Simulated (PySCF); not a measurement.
# C7H7: the cost of one run

Method: levels as typed in each script, gas phase, geometry from GFN2-xTB; program: PySCF 2.14.0.

## 1. The system as given

SMILES `[cH+]1cccccc1`, 14 atoms, charge 1, spin multiplicity 1.

Bond lengths: C1–C2 1.391 Å, C1–C7 1.391 Å, C1–H8 1.084 Å, C2–C3 1.391 Å, C2–H9 1.084 Å, C3–C4 1.391 Å, C3–H10 1.084 Å, C4–C5 1.391 Å, C4–H11 1.084 Å, C5–C6 1.391 Å, C5–H12 1.084 Å, C6–C7 1.391 Å, C6–H13 1.084 Å, C7–H14 1.084 Å. Angles: C2–C1–C7 128.6°, C2–C1–H8 115.7°, C7–C1–H8 115.7°, C1–C2–C3 128.6°, C1–C2–H9 115.7°, C3–C2–H9 115.7°, C2–C3–C4 128.6°, C2–C3–H10 115.7°, C4–C3–H10 115.7°, C3–C4–C5 128.6°, C3–C4–H11 115.7°, C5–C4–H11 115.7°, C4–C5–C6 128.6°, C4–C5–H12 115.7°, C6–C5–H12 115.7°, C5–C6–C7 128.6°, C5–C6–H13 115.7°, C7–C6–H13 115.7° and more.

As a file:

```xyz
14

C     1.35719    0.85303    0.00000
C     0.17925    1.59295    0.00000
C    -1.13365    1.13333    0.00000
C    -1.59289   -0.17971    0.00000
C    -0.85267   -1.35740    0.00000
C     0.52964   -1.51297    0.00000
C     1.51312   -0.52924    0.00000
H     2.27490    1.42988    0.00000
H     0.30050    2.67009    0.00000
H    -1.90020    1.89972    0.00000
H    -2.67001   -0.30118    0.00000
H    -1.42920   -2.27531    0.00000
H     0.88782   -2.53603    0.00000
H     2.53630   -0.88706    0.00000
```

## 2. Removing and adding an electron (B3LYP/6-311g**)

Input file input.py:

```python
import numpy as np
from pyscf import gto, scf, dft
from pyscf.scf import atom_ks, atom_hf
from scipy.linalg import block_diag

def solve(mol, dm0=None, hcore=None):
    mf = (dft.UKS if mol.spin else dft.RKS)(mol, xc='b3lyp')
    mf.grids.level = 3
    mf = mf.density_fit(auxbasis='def2-universal-jkfit')
    mf.conv_tol, mf.max_cycle = 1e-8, 80
    if hcore is not None:
        mf.get_hcore = lambda *args: hcore
    mf.kernel(dm0)
    if not mf.converged:
        mf = mf.newton().run(mf.mo_coeff, mf.mo_occ, max_cycle=30)
    assert mf.converged, 'SCF not converged'
    return mf

mol = gto.M(atom='''
C      1.35719     0.85303     0.00000
C      0.17925     1.59295     0.00000
C     -1.13365     1.13333     0.00000
C     -1.59289    -0.17971     0.00000
C     -0.85267    -1.35740     0.00000
C      0.52964    -1.51297     0.00000
C      1.51312    -0.52924     0.00000
H      2.27490     1.42988     0.00000
H      0.30050     2.67009     0.00000
H     -1.90020     1.89972     0.00000
H     -2.67001    -0.30118     0.00000
H     -1.42920    -2.27531     0.00000
H      0.88782    -2.53603     0.00000
H      2.53630    -0.88706     0.00000
''', basis='6-311g**', charge=1, spin=0, verbose=4)
mf = solve(mol)
out = dict(e0=mf.e_tot, dm0=mf.make_rdm1(), c=mf.mo_coeff, occ=mf.mo_occ, eps=mf.mo_energy)
for name, dq, spin in [('cation', 1, 1), ('anion', -1, 1)]:
    ion = mol.copy().set(charge=mol.charge + dq, spin=spin).build()
    mi = solve(ion)
    if spin and dq > 0 and mol.nao < 130:
        c, _, stable, _ = mi.stability(return_status=True)
        if not stable:
            mi = solve(ion, mi.make_rdm1(c, mi.mo_occ))
    print(name, 'vertical energy change / eV', (mi.e_tot - mf.e_tot) * 27.211386)
    out.update({'e_' + name: mi.e_tot, 'dm_' + name: mi.make_rdm1(), 's2_' + name: mi.spin_square()[0], 'eps_' + name: mi.mo_energy, 'occ_' + name: mi.mo_occ})
# spherically averaged free atoms, for the promolecule
atm = atom_ks.get_atm_nrks(mol, xc='b3lyp')
pro = block_diag(*[(atm[a[0]][2] * atm[a[0]][3]) @ atm[a[0]][2].T for a in mol._atom])
np.savez('result.npz', pro=pro, **out)
```

Launch:

```
> OMP_NUM_THREADS=1 python input.py
```

What time and memory should one allow on 1 thread of Arm Neoverse V2, shared host?

About 2.1 min, with a peak of 0.83 GiB.
